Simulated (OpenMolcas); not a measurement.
# A workflow on AlPNH4OF (SMILES [NH2][Al]([F])[PH]O)

We compute the energy (HF/ANO-R0), then the energy (CASSCF(2,2)/ANO-R1), then an energy scan (CASPT2(2,2)/ANO-R1), then the energy along one coordinate (SC-NEVPT2(2,2)/ANO-R1), then the energy along one coordinate (MC-PDFT[tPBE](2,2)/ANO-R1) of AlPNH4OF. 

Program for the calculation: OpenMolcas 26.06.

**1. Starting point**

AlPNH4OF: 9 atoms, total charge 0, spin state singlet. SMILES: `[NH2][Al]([F])[PH]O`. The coordinates come from a PBE0-D4/def2-TZVP relaxation. This is one conformer, not always the lowest.

Bond lengths: N1–Al2 1.755 Å, Al2–F3 1.652 Å, Al2–P4 2.334 Å, P4–O5 1.677 Å, N1–H6 1.007 Å, N1–H7 1.006 Å, P4–H8 1.430 Å, O5–H9 0.960 Å. Angles: N1–Al2–F3 119.8°, N1–Al2–P4 121.0°, F3–Al2–P4 119.0°, Al2–P4–O5 96.2°, Al2–N1–H6 122.5°, Al2–N1–H7 126.3°, Al2–P4–H8 92.8°, O5–P4–H8 100.3°, P4–O5–H9 109.0°, H6–N1–H7 111.1°.

**2. A single-point energy at HF/ANO-R0 (sfX2C) (run 1)**

The input, coord.xyz:

```xyz
9

N      1.489200     1.004600    -0.185800
Al     0.882400    -0.572900     0.285200
F      1.905300    -1.677400     0.966000
P     -1.322700    -1.196100    -0.158400
O     -1.889900     0.351100    -0.471500
H      0.893900     1.722700    -0.565900
H      2.431700     1.338900    -0.072400
H     -1.643200    -1.310200     1.230300
H     -2.658100     0.293000    -1.044600
```

The input, step1.input:

```
&GATEWAY
  Coord=coord.xyz
  Basis=ANO-R0
  Group=NoSym

&SEWARD

&SCF
  PrOrbitals=0

&LOCALISATION
  Occupied
  Freeze
  Pipek-Mezey

&LOCALISATION
  FileOrb=$Project.LocOrb
  Virtual
  Pipek-Mezey
```

Launch:

```console
$ export MOLCAS_MEM=1860
$ pymolcas step1.input > step1.log
```

The log of the run:

```text
--- Start Module: gateway ---
[...]
--- Stop Module: gateway /rc=_RC_ALL_IS_WELL_ ---
[...]
      Basis functions           37
[...]
       Convergence after  13 Iterations
[...]
::    Total SCF energy                               -814.4750497827
[...]
      Total spin, S                                     0.0000000000
[...]
      Total electronic charge=   56.000000
      Total            charge=   -0.000000
[...]
      Dipole Moment (debye):
      Origin of the operator (angstrom)=    0.0782   -0.5643    0.0950
                   X=  4.5951E-01               Y=  2.0441E+00               Z= -1.3560E+00           Total=  2.4956E+00
      Quadrupole Moment (debye*angstrom):
[...]
--- Start Module: localisation ---
[...]
--- Stop Module: localisation /rc=_RC_ALL_IS_WELL_ ---
--- Start Module: localisation ---
[...]
--- Stop Module: localisation /rc=_RC_ALL_IS_WELL_ ---
[...]
```

Wall time 7.2 s (1 thread of AMD EPYC 7R43 (Zen 3), shared host); peak memory 0.38 GiB.

**3. A single-point energy at CASSCF(2,2)/ANO-R1 (sfX2C, RICD fitting) (run 2)**

coord.xyz is that of step 2.

The input, step2.inp:

```
>>> EXPORT MOLCAS_PRINT=2

&GATEWAY
 COORD
 coord.xyz
 BASIS
 ANO-R0
 GROUP
 NoSym

&SEWARD

&RASSCF
 FILEORB
 $CurrDir/step1.LocOrb
 ALTER
 2
 1 25 28
 1 29 35
 SPIN
 1
 NACTEL
 2 0 0
 INACTIVE
 27
 RAS2
 2
 ORBLISTING
 Nothing
>>> COPY $Project.RunFile RUNFIL1
>>> COPY $Project.RasOrb INPORB

&GATEWAY
 COORD
 coord.xyz
 BASIS
 ANO-R1
 GROUP
 NoSym
 RICD

&SEWARD
>>> COPY $Project.RunFile RUNFIL2

&EXPBAS

&RASSCF
 FILEORB
 $Project.ExpOrb
 SPIN
 1
 NACTEL
 2 0 0
 INACTIVE
 27
 RAS2
 2
 ORBLISTING
 Nothing
```

Launch:

```console
$ export MOLCAS_MEM=1860
$ pymolcas step2.inp > step2.log
```

The log of the run:

```text
--- Start Module: gateway ---
[...]
--- Stop Module: gateway /rc=_RC_ALL_IS_WELL_ ---
[...]
      Basis functions           37
[...]
      Number of active orbitals                  2
[...]
      Spin quantum number                      0.0
[...]
      Active orbitals                            2
[...]
      Number of CSFs                             3
[...]
      Number of root(s) required                 1
[...]
      Convergence after 13 iterations
[...]
      printout of CI-coefficients larger than  0.05 for root  1
      energy=    -814.498144
      conf/sym  11     Coeff  Weight
             1  20   0.99012 0.98034
             3  02  -0.14022 0.01966
      Natural orbitals and occupation numbers for root  1
      sym 1:   1.960675   0.039325
      ************************************************************************************************************************
      *                                                    Final results                                                     *
[...]
::    RASSCF root number  1 Total energy:   -814.49814411
[...]
      Basis functions           98
[...]
--- Start Module: expbas ---
[...]
--- Stop Module: expbas /rc=_RC_ALL_IS_WELL_ ---
--- Start Module: rasscf ---
[...]
      Convergence after 19 iterations
[...]
      Natural orbitals and occupation numbers for root  1
      sym 1:   1.979611   0.020389
      ************************************************************************************************************************
      *                                                    Final results                                                     *
[...]
::    RASSCF root number  1 Total energy:   -815.36817005
[...]
      Total electronic charge=   56.000000
      Total            charge=   -0.000000
[...]
      Dipole Moment (debye):
      Origin of the operator (angstrom)=    0.0782   -0.5643    0.0950
                   X= -1.3345E+00               Y=  1.7404E+00               Z= -9.9481E-01           Total=  2.4082E+00
      Quadrupole Moment (debye*angstrom):
[...]
--- Stop Module: rasscf /rc=_RC_ALL_IS_WELL_ ---
[...]
```

Wall time 24 s (1 thread of AMD EPYC 7R43 (Zen 3), shared host); peak memory 0.38 GiB.

**4. The energy along one coordinate at CASPT2(2,2)/ANO-R1 (sfX2C, RICD fitting, ipea shift 0.25 Eh, pt2 variant SS) (run 3)**

The input, step3.input:

```
>>> COPY $CurrDir/step2.RasOrb $Project.RasOrb
>>> ForEach K in (1, 2, 3, 4, 5, 6, 7, 8, 9)

&GATEWAY
  COORD=$CurrDir/point$K.xyz
  BASIS=ANO-R1
  GROUP=NoSym
  RICD

&SEWARD

&RASSCF
  FILEORB=$Project.RasOrb
  SPIN=1
  NACTEL=2 0 0
  INACTIVE=27
  RAS2=2
  ORBLISTING=Nothing

&CASPT2
  IMAGINARY=0.2
  FROZEN=13
>>> EndDo
```

Launch:

```console
$ export MOLCAS_MEM=1860
$ pymolcas step3.input > step3.log
```

The log of the run, cut to the lines that bear on the results:

```text
[...]
      Basis functions           98
[...]
      Number of active orbitals                  2
[...]
      Spin quantum number                      0.0
[...]
      Active orbitals                            2
[...]
      Number of CSFs                             3
[...]
      Number of root(s) required                 1
[...]
      Convergence after 21 iterations
[...]
      Natural orbitals and occupation numbers for root  1
      sym 1:   1.988291   0.011709
      ************************************************************************************************************************
      *                                                    Final results                                                     *
[...]
::    RASSCF root number  1 Total energy:   -815.34331283
[...]
      E2 (Variational):          -0.6917318699
[...]
::    CASPT2 Root  1     Total energy:   -816.03504470
[...]
      Convergence after 16 iterations
[...]
      Natural orbitals and occupation numbers for root  1
      sym 1:   1.979637   0.020363
      ************************************************************************************************************************
      *                                                    Final results                                                     *
[...]
      Convergence after 25 iterations
[...]
      Natural orbitals and occupation numbers for root  1
      sym 1:   1.466955   0.533045
      ************************************************************************************************************************
      *                                                    Final results                                                     *
[...]
      Convergence after 18 iterations
[...]
      Natural orbitals and occupation numbers for root  1
      sym 1:   1.228786   0.771214
      ************************************************************************************************************************
      *                                                    Final results                                                     *
[...]
      Convergence after 26 iterations
[...]
::    RASSCF root number  1 Total energy:   -815.26719397
[...]
::    CASPT2 Root  1     Total energy:   -815.93211820
[...]
      Convergence after 25 iterations
[...]
::    RASSCF root number  1 Total energy:   -815.26623022
[...]
      E2 (Variational):          -0.6641025998
[...]
::    CASPT2 Root  1     Total energy:   -815.93033282
[...]
```

Wall time 3.2 min (1 thread of AMD EPYC 7R43 (Zen 3), shared host); peak memory 0.085 GiB.

The scan, from its lowest point:

| O5–P4 (Å) | energy (kJ/mol) |
| --- | --- |
| 1.510 | 62.6 |
| 1.677 | 0.0 |
| 1.845 | 22.0 |
| 2.097 | 106.8 |
| 2.432 | 214.9 |
| 2.852 | 290.7 |
| 3.355 | 321.7 |
| 4.026 | 332.8 |
| 5.032 | 337.5 |

**5. An energy scan at SC-NEVPT2(2,2)/ANO-R1 (sfX2C, RICD fitting, pt2 variant SC-NEVPT2) (run 4)**

The input, step4.inp:

```
>>> COPY $CurrDir/step2.RasOrb $Project.RasOrb
>>> ForEach K in (1, 2, 3, 4, 5, 6, 7, 8, 9)

&GATEWAY
 Coord=$CurrDir/point$K.xyz
 Basis=ANO-R1
 Group=NoSym
 RICD

&SEWARD

&RASSCF
 FileOrb=$Project.RasOrb
 Spin=1
 Nactel=2 0 0
 Inactive=27
 Ras2=2
 OrbListing=Nothing

&CASPT2
 SC-NEVPT2
 Frozen=13
>>> EndDo
```

Launch:

```console
$ export MOLCAS_MEM=1860
$ pymolcas step4.inp > step4.log
```

The log of the run, cut to the lines that bear on the results:

```text
[...]
      Basis functions           98
[...]
      Number of active orbitals                  2
[...]
      Spin quantum number                      0.0
[...]
      Active orbitals                            2
[...]
      Number of CSFs                             3
[...]
      Number of root(s) required                 1
[...]
      Convergence after 21 iterations
[...]
      Natural orbitals and occupation numbers for root  1
      sym 1:   1.988291   0.011709
      ************************************************************************************************************************
      *                                                    Final results                                                     *
[...]
::    RASSCF root number  1 Total energy:   -815.34331283
[...]
      E2 (Variational):          -0.6879025960
[...]
::    SC-NEVPT2 Root  1     Total energy:   -816.03109607
[...]
      Convergence after 16 iterations
[...]
      Natural orbitals and occupation numbers for root  1
      sym 1:   1.979637   0.020363
      ************************************************************************************************************************
      *                                                    Final results                                                     *
[...]
      Convergence after 25 iterations
[...]
      Natural orbitals and occupation numbers for root  1
      sym 1:   1.466955   0.533045
      ************************************************************************************************************************
      *                                                    Final results                                                     *
[...]
      Convergence after 18 iterations
[...]
      Natural orbitals and occupation numbers for root  1
      sym 1:   1.228786   0.771214
      ************************************************************************************************************************
      *                                                    Final results                                                     *
[...]
      Convergence after 26 iterations
[...]
::    RASSCF root number  1 Total energy:   -815.26719397
[...]
::    SC-NEVPT2 Root  1     Total energy:   -815.92899808
[...]
      Convergence after 25 iterations
[...]
::    RASSCF root number  1 Total energy:   -815.26623022
[...]
      E2 (Variational):          -0.6612038630
[...]
::    SC-NEVPT2 Root  1     Total energy:   -815.92743409
[...]
```

Run time: 3.2 min. Hardware: 1 thread of AMD EPYC 7R43 (Zen 3), shared host; peak memory 0.087 GiB.

The scan, from its lowest point:

| O5–P4 (Å) | energy (kJ/mol) |
| --- | --- |
| 1.510 | 68.3 |
| 1.677 | 0.0 |
| 1.845 | 16.5 |
| 2.097 | 98.3 |
| 2.432 | 212.8 |
| 2.852 | 294.4 |
| 3.355 | 326.0 |
| 4.026 | 336.3 |
| 5.032 | 340.4 |

**6. The energy along one coordinate at MC-PDFT[tPBE](2,2)/ANO-R1 (sfX2C, RICD fitting) (run 5)**

The input, step5.inp:

```
* AlFH4NOP MC-PDFT
>>> EXPORT MOLCAS_PRINT=2
>>> COPY $CurrDir/step2.RasOrb $Project.RasOrb
>>> ForEach K in (1, 2, 3, 4, 5, 6, 7, 8, 9)

&GATEWAY
 Coord=$CurrDir/point$K.xyz
 Basis=ANO-R1
 Group=NoSym
 RICD

&SEWARD

&RASSCF
 FileOrb=$Project.RasOrb
 Spin=1
 Nactel=2 0 0
 Inactive=27
 Ras2=2
 OrbListing=Nothing

&MCPDFT
 KSDFT=T:PBE
>>> EndDo
```

Launch:

```console
$ export MOLCAS_MEM=1860
$ pymolcas step5.inp > step5.log
```

The log of the run, cut to the lines that bear on the results:

```text
--- Start Module: gateway ---
[...]
      Basis functions           98
[...]
      Number of active orbitals                  2
[...]
      Spin quantum number                      0.0
[...]
      Active orbitals                            2
[...]
      Number of CSFs                             3
[...]
      Number of root(s) required                 1
[...]
      Convergence after 21 iterations
[...]
      Natural orbitals and occupation numbers for root  1
      sym 1:   1.988291   0.011709
      ************************************************************************************************************************
      *                                                    Final results                                                     *
[...]
::    RASSCF root number  1 Total energy:   -815.34331283
[...]
::    MCPDFT root number  1 Total energy:   -817.02316009
[...]
      Convergence after 16 iterations
[...]
      Natural orbitals and occupation numbers for root  1
      sym 1:   1.979637   0.020363
      ************************************************************************************************************************
      *                                                    Final results                                                     *
[...]
      Convergence after 25 iterations
[...]
      Natural orbitals and occupation numbers for root  1
      sym 1:   1.466955   0.533045
      ************************************************************************************************************************
      *                                                    Final results                                                     *
[...]
      Convergence after 18 iterations
[...]
      Natural orbitals and occupation numbers for root  1
      sym 1:   1.228786   0.771214
      ************************************************************************************************************************
      *                                                    Final results                                                     *
[...]
      Convergence after 26 iterations
[...]
::    RASSCF root number  1 Total energy:   -815.26719397
[...]
::    MCPDFT root number  1 Total energy:   -816.90360645
[...]
      Convergence after 25 iterations
[...]
::    RASSCF root number  1 Total energy:   -815.26623022
[...]
      Total electronic charge=   56.000000
      Total            charge=   -0.000000
[...]
::    MCPDFT root number  1 Total energy:   -816.90219219
[...]
```

Wall time 3.2 min (1 thread of AMD EPYC 7R43 (Zen 3), shared host); peak memory 0.087 GiB.

The scan, from its lowest point:

| O5–P4 (Å) | energy (kJ/mol) |
| --- | --- |
| 1.510 | 60.7 |
| 1.677 | 0.0 |
| 1.845 | 21.9 |
| 2.097 | 106.7 |
| 2.432 | 225.5 |
| 2.852 | 321.6 |
| 3.355 | 362.1 |
| 4.026 | 374.6 |
| 5.032 | 378.3 |

**7. Outcome**

| quantity | value |
| --- | --- |
| run 1, HF/ANO-R0: total energy | -814.47505 Eh |
| run 1, HF/ANO-R0: dipole moment | 2.50 D |
| run 1, HF/ANO-R0: HOMO energy | -8.89 eV |
| run 1, HF/ANO-R0: LUMO energy | 3.12 eV |
| run 1, HF/ANO-R0: HOMO–LUMO gap | 12.01 eV |
| run 2, CASSCF(2,2)/ANO-R1: total energy | -815.36817 Eh |
| run 2, CASSCF(2,2)/ANO-R1: dipole moment (CASSCF density) | 2.41 D |
| run 3, CASPT2(2,2)/ANO-R1: lowest energy of the scan | -816.05888 Eh |
| run 4, SC-NEVPT2(2,2)/ANO-R1: lowest energy of the scan | -816.05710 Eh |
| run 5, MC-PDFT[tPBE](2,2)/ANO-R1: lowest energy of the scan | -817.04627 Eh |

In words: Mulliken charges (run 2, CASSCF(2,2)/ANO-R1) run from -0.82 on N1 to +1.23 on Al2; they depend strongly on the basis.
